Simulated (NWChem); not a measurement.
# the pair C2H6···TiO2, step by step

Aim: a single-point energy (singlet C2H6O2Ti, PBE-D3(BJ)/pcseg-1), then the energy (singlet C2H6, PBE-D3(BJ)/pcseg-1), then a single-point energy (singlet TiO2, PBE-D3(BJ)/pcseg-1), then the energy (singlet C2H6, PBE-D3(BJ)/pcseg-1), then a single-point energy (singlet TiO2, PBE-D3(BJ)/pcseg-1) of C2H6O2Ti and its partners. 

The results are computed with NWChem 7.3.0.

### Step 1. Starting point

The species is C2H6O2Ti (11 atoms), meant as a singlet with charge 0. The two molecules were placed rigidly side by side, at 1.1 times their contact distance; the pair isn't optimised.

Bond lengths: C1–C2 1.519 Å, O9–Ti10 1.628 Å, Ti10–O11 1.628 Å, C1–H3 1.093 Å, C1–H4 1.093 Å, C1–H5 1.093 Å, C2–H6 1.093 Å, C2–H7 1.093 Å, C2–H8 1.093 Å. Some angles: O9–Ti10–O11 111.8°, C1–C2–H6 111.4°, C1–C2–H7 111.4°, C1–C2–H8 111.4°, C2–C1–H3 111.4°, C2–C1–H4 111.4°, C2–C1–H5 111.4°, H6–C2–H7 107.5°, H6–C2–H8 107.5°, H7–C2–H8 107.5°.

### Step 2. The energy at PBE-D3(BJ)/pcseg-1 (run 1)

c2h6o2ti.nw reads:

```
start c2h6o2ti
title "C2H6O2Ti PBE"
memory total 2200 mb
geometry units angstroms noautosym nocenter noautoz
C       -0.326800       0.132200      -0.672500
C        0.326800      -0.132200       0.672500
H        0.070500      -0.529600      -1.445900
H       -1.407100      -0.025700      -0.629000
H       -0.158600       1.160200      -1.002400
H       -0.070400       0.529600       1.445900
H        1.407100       0.025600       0.628900
H        0.158500      -1.160100       1.002500
O        2.686150      -2.676720       1.539750
Ti       4.008410      -3.564910       1.874360
O        4.670110      -3.148730       3.301930
end
basis spherical bse
* library pcseg-1
end
dft
xc xpbe96 cpbe96
disp vdw 4
grid fine
convergence energy 1e-08
iterations 100
mulliken
noprint "final vectors analysis"
end
task dft
```

Launch:

```sh
nwchem c2h6o2ti.nw > c2h6o2ti.out
```

Standard output:

```text
[...]
          Wavefunction type:  closed shell.
          No. of atoms     :    11
          No. of electrons :    56
[...]
          Charge           :     0
          Spin multiplicity:     1
[...]
          AO basis - number of functions:   117
[...]
              XC Information
              --------------
          PerdewBurkeErnzerhof Exchange Functional  1.000
            Perdew 1991 LDA Correlation Functional  1.000 local
           PerdewBurkeErnz. Correlation Functional  1.000 non-local
[...]
 d= 0,ls=0.0,diis     1  -1078.2707283933 -1.32D+03  5.80D-02  5.84D+00     5.4
[...]
 d= 0,ls=0.0,diis    14  -1079.1809265407 -7.05D-09  2.23D-07  3.82D-09    55.1
         Total DFT energy =    -1079.180926540681
      One electron energy =    -1951.378476399866
           Coulomb energy =      707.154778608546
    Exchange-Corr. energy =      -71.928755923543
 Nuclear repulsion energy =      236.976903662840
    Dispersion correction =       -0.005376488658
[...]
      Total Density - Mulliken Population Analysis
     ---------------------------------------------
    Atom       Charge   Shell Charges
 -----------   ------   -------------------------------------------------------
    1 C    6     6.30   1.99  0.73  0.42  2.17  0.96  0.03
    2 C    6     6.29   1.99  0.73  0.42  2.18  0.93  0.03
    3 H    1     0.91   0.77  0.12  0.02
    4 H    1     0.91   0.77  0.12  0.02
    5 H    1     0.91   0.77  0.12  0.02
    6 H    1     0.91   0.77  0.13  0.02
    7 H    1     0.90   0.76  0.12  0.02
    8 H    1     0.89   0.76  0.11  0.02
    9 O    8     8.51   2.00  0.93  1.01  2.83  1.74  0.01
   10 Ti  22    20.96   2.00  2.00  2.00  0.06  0.01  6.00  5.98  0.28  2.14  0.48  0.02
[...]
```

It took 56 s on 1 thread of Intel Xeon Platinum 8259CL at 2.50GHz (Skylake/Cascade Lake), shared host; peak memory 0.13 GiB.

### Step 3. C2H6: a single-point energy at PBE-D3(BJ)/pcseg-1 (run 2)

c2h6.nw reads:

```
start c2h6
title "C2H6"
memory stack 880 mb heap 220 mb global 1100 mb

geometry units au noautosym nocenter noautoz
   C   -0.61756250   0.24982179  -1.27084082
   C    0.61756250  -0.24982179   1.27084082
   H    0.13322569  -1.00079896  -2.73235500
   H   -2.65903363  -0.04856596  -1.18863773
   H   -0.29971056   2.19246025  -1.89426147
   H   -0.13303672   1.00079896   2.73235500
   H    2.65903363   0.04837699   1.18844876
   H    0.29952159  -2.19227128   1.89445044
end

basis spherical bse
   * library pcseg-1
end

dft
   xc xpbe96 cpbe96
   disp vdw 4
   grid fine
   convergence energy 1e-08
   maxiter 100
   mulliken
   print low
end

task dft energy
```

Launch:

```sh
nwchem c2h6.nw > c2h6.out
```

Standard output:

```text
[...]
 d= 0,ls=0.0,diis     1    -79.6726831623 -1.22D+02  6.22D-03  1.65D-01     1.2
[...]
 d= 0,ls=0.0,diis     7    -79.6883125016 -1.94D-10  6.38D-08  1.04D-11     6.6
         Total DFT energy =      -79.688312501580
      One electron energy =     -189.406227709525
           Coulomb energy =       80.345610168319
    Exchange-Corr. energy =      -12.952917154087
 Nuclear repulsion energy =       42.328529514995
    Dispersion correction =       -0.003307321283
[...]
      Total Density - Mulliken Population Analysis
     ---------------------------------------------
    Atom       Charge   Shell Charges
 -----------   ------   -------------------------------------------------------
    1 C    6     6.30   1.99  0.73  0.42  2.17  0.95  0.03
    2 C    6     6.30   1.99  0.73  0.42  2.17  0.95  0.03
    3 H    1     0.90   0.77  0.12  0.02
    4 H    1     0.90   0.77  0.12  0.02
    5 H    1     0.90   0.77  0.12  0.02
    6 H    1     0.90   0.77  0.12  0.02
    7 H    1     0.90   0.77  0.12  0.02
    8 H    1     0.90   0.77  0.12  0.02
[...]
```

Run time: 7.2 s. Hardware: 1 thread of Intel Xeon Platinum 8259CL at 2.50GHz (Skylake/Cascade Lake), shared host; peak memory 0.12 GiB.

### Step 4. TiO2: the energy at PBE-D3(BJ)/pcseg-1 (run 3)

sp.nw reads:

```
start sp
memory total 2200 mb

geometry units angstroms noautosym nocenter noautoz
O        2.686150      -2.676720       1.539750
Ti       4.008410      -3.564910       1.874360
O        4.670110      -3.148730       3.301930
end

basis spherical bse
* library pcseg-1
end

dft
xc xpbe96 cpbe96
disp vdw 4
grid fine
convergence energy 1e-08
iterations 100
mulliken
print low
end

task dft energy
```

Launch:

```sh
nwchem sp.nw > sp.out
```

Standard output:

```text
[...]
 d= 0,ls=0.0,diis     1   -998.5964488681 -1.13D+03  1.15D-01  5.67D+00     2.2
[...]
 d= 0,ls=0.0,diis    14   -999.4908062064 -7.42D-10  1.36D-07  4.01D-10    19.9
         Total DFT energy =     -999.490806206448
      One electron energy =    -1626.456820642528
           Coulomb energy =      558.935012724799
    Exchange-Corr. energy =      -58.977569624630
 Nuclear repulsion energy =      127.009893742255
    Dispersion correction =       -0.001322406344
[...]
      Total Density - Mulliken Population Analysis
     ---------------------------------------------
    Atom       Charge   Shell Charges
 -----------   ------   -------------------------------------------------------
    1 O    8     8.52   2.00  0.93  1.01  2.83  1.74  0.01
    2 Ti  22    20.97   2.00  2.00  2.00  0.06  0.01  6.00  5.98  0.29  2.14  0.48  0.02
    3 O    8     8.52   2.00  0.93  1.01  2.83  1.74  0.01
[...]
```

Wall time 21 s (1 thread of Intel Xeon Platinum 8259CL at 2.50GHz (Skylake/Cascade Lake), shared host); peak memory 0.12 GiB.

### Step 5. C2H6 among ghost functions: the energy at PBE-D3(BJ)/pcseg-1 (with ghost functions) (run 4)

work.nw reads:

```
START work
memory total 2200 mb

GEOMETRY units angstroms noautosym nocenter noautoz
  C       -0.326800       0.132200      -0.672500
  C        0.326800      -0.132200       0.672500
  H        0.070500      -0.529600      -1.445900
  H       -1.407100      -0.025700      -0.629000
  H       -0.158600       1.160200      -1.002400
  H       -0.070400       0.529600       1.445900
  H        1.407100       0.025600       0.628900
  H        0.158500      -1.160100       1.002500
  bqO      2.686150    -2.676720     1.539750
  bqTi     4.008410    -3.564910     1.874360
  bqO      4.670110    -3.148730     3.301930
END

BASIS spherical bse
  C library pcseg-1
  H library pcseg-1
  bqO library O pcseg-1
  bqTi library Ti pcseg-1
END

DFT
  xc xpbe96 cpbe96
  mult 1
  disp vdw 4
  grid fine
  convergence energy 1e-08
  maxiter 100
  mulliken
  print low
END

TASK dft energy
```

Launch:

```sh
nwchem work.nw > work.out
```

Standard output:

```text
[...]
 d= 0,ls=0.0,diis     1    -79.6727352841 -1.22D+02  3.09D-03  1.65D-01     4.1
[...]
 d= 0,ls=0.0,diis     7    -79.6883650985 -1.92D-10  7.79D-08  1.22D-10    24.6
         Total DFT energy =      -79.688365098468
      One electron energy =     -189.405343902982
           Coulomb energy =       80.344540203890
    Exchange-Corr. energy =      -12.952786657007
 Nuclear repulsion energy =       42.328532579008
    Dispersion correction =       -0.003307321377
[...]
      Total Density - Mulliken Population Analysis
     ---------------------------------------------
    Atom       Charge   Shell Charges
 -----------   ------   -------------------------------------------------------
    1 C    6     6.30   1.99  0.73  0.42  2.17  0.95  0.03
    2 C    6     6.30   1.99  0.73  0.42  2.17  0.95  0.03
    3 H    1     0.90   0.77  0.12  0.02
    4 H    1     0.90   0.77  0.12  0.02
    5 H    1     0.90   0.77  0.12  0.02
    6 H    1     0.90   0.77  0.12  0.02
    7 H    1     0.90   0.77  0.11  0.02
    8 H    1     0.90   0.77  0.11  0.02
    9 X    0     0.00   0.00  0.00 -0.00 -0.00  0.00 -0.00
   10 X    0     0.00   0.00 -0.00 -0.00 -0.00  0.00 -0.00 -0.00  0.00 -0.00  0.00 -0.00
[...]
```

Run time: 26 s. Hardware: 1 thread of Intel Xeon Platinum 8259CL at 2.50GHz (Skylake/Cascade Lake), shared host; peak memory 0.13 GiB.

### Step 6. TiO2 among ghost functions: a single-point energy at PBE-D3(BJ)/pcseg-1 (with ghost functions) (run 5)

test.nw reads:

```
start test
title "O2Ti"
memory total 2200 mb

geometry units angstrom noautosym nocenter noautoz
  O        2.686150      -2.676720       1.539750
  Ti       4.008410      -3.564910       1.874360
  O        4.670110      -3.148730       3.301930
  bqC     -0.326800     0.132200    -0.672500
  bqC      0.326800    -0.132200     0.672500
  bqH      0.070500    -0.529600    -1.445900
  bqH     -1.407100    -0.025700    -0.629000
  bqH     -0.158600     1.160200    -1.002400
  bqH     -0.070400     0.529600     1.445900
  bqH      1.407100     0.025600     0.628900
  bqH      0.158500    -1.160100     1.002500
end

basis spherical bse
  O library pcseg-1
  Ti library pcseg-1
  bqC library C pcseg-1
  bqH library H pcseg-1
end

dft
  xc xpbe96 cpbe96
  disp vdw 4
  grid fine
  convergence energy 1e-08
  maxiter 100
  mulliken
  print low
end

task dft energy
```

Launch:

```sh
nwchem test.nw > test.out
```

Standard output:

```text
[...]
 d= 0,ls=0.0,diis     1   -998.5975509274 -1.13D+03  5.79D-02  5.67D+00     5.5
[...]
 d= 0,ls=0.0,diis    14   -999.4918135051 -5.35D-09  4.01D-07  1.34D-08    54.3
         Total DFT energy =     -999.491813505095
      One electron energy =    -1626.397159246717
           Coulomb energy =      558.870810802601
    Exchange-Corr. energy =      -58.974036396890
 Nuclear repulsion energy =      127.009893742255
    Dispersion correction =       -0.001322406344
[...]
      Total Density - Mulliken Population Analysis
     ---------------------------------------------
    Atom       Charge   Shell Charges
 -----------   ------   -------------------------------------------------------
    1 O    8     8.51   2.00  0.93  1.01  2.83  1.74  0.01
    2 Ti  22    20.96   2.00  2.00  2.00  0.06  0.01  6.00  5.98  0.28  2.14  0.48  0.02
    3 O    8     8.51   2.00  0.93  1.01  2.83  1.74  0.01
    4 X    0    -0.00  -0.00  0.00  0.00  0.00 -0.00 -0.00
    5 X    0    -0.00   0.00  0.00 -0.00 -0.00  0.00 -0.00
    6 X    0     0.00   0.00  0.00 -0.00
    7 X    0    -0.00  -0.00 -0.00 -0.00
    8 X    0    -0.00  -0.00 -0.00 -0.00
    9 X    0    -0.00   0.00 -0.00 -0.00
   10 X    0     0.00  -0.00  0.00  0.00
[...]
```

Run time: 55 s. Hardware: 1 thread of Intel Xeon Platinum 8259CL at 2.50GHz (Skylake/Cascade Lake), shared host; peak memory 0.13 GiB.

### Step 7. Outcome

```
                                                                                                                quantity           value
                                                                                 run 1, PBE-D3(BJ)/pcseg-1: total energy  -1079.18093 Eh
                                                                                run 1, PBE-D3(BJ)/pcseg-1: dipole moment          6.55 D
                                                                            run 1, PBE-D3(BJ)/pcseg-1: dispersion energy   -14.12 kJ/mol
                                                                                                      C2H6: total energy    -79.68831 Eh
                                                                                                 C2H6: dispersion energy    -8.68 kJ/mol
                                                                                                      TiO2: total energy   -999.49081 Eh
                                                                                                 TiO2: dispersion energy    -3.47 kJ/mol
                                                                                C2H6 among ghost functions: total energy    -79.68837 Eh
                                                                           C2H6 among ghost functions: dispersion energy    -8.68 kJ/mol
                                                                                TiO2 among ghost functions: total energy   -999.49181 Eh
                                                                           TiO2 among ghost functions: dispersion energy    -3.47 kJ/mol
              interaction energy of the rigid parts C2H6 and TiO2 (parts in their own basis; closest atoms 3.00 Å apart)       -0.049 eV
interaction energy of the rigid parts C2H6 and TiO2 (parts in the whole basis, counterpoise; closest atoms 3.00 Å apart)       -0.020 eV
```

What this shows: The interaction energy of the rigid parts C2H6 and TiO2 (parts in their own basis; closest atoms 3.00 Å apart) is −0.05 eV (−4.7 kJ/mol): the parts attract. Without counterpoise this holds the superposition error of the basis. The interaction energy of the rigid parts C2H6 and TiO2 (parts in the whole basis, counterpoise; closest atoms 3.00 Å apart) is −0.02 eV (−2.0 kJ/mol): the parts attract. The basis-set superposition error is 2.8 kJ/mol. Mulliken charges (C2H6) run from -0.30 on C1 to +0.10 on H3; they depend strongly on the basis. Mulliken charges (TiO2) run from -0.52 on O1 to +1.03 on Ti2; they depend strongly on the basis.
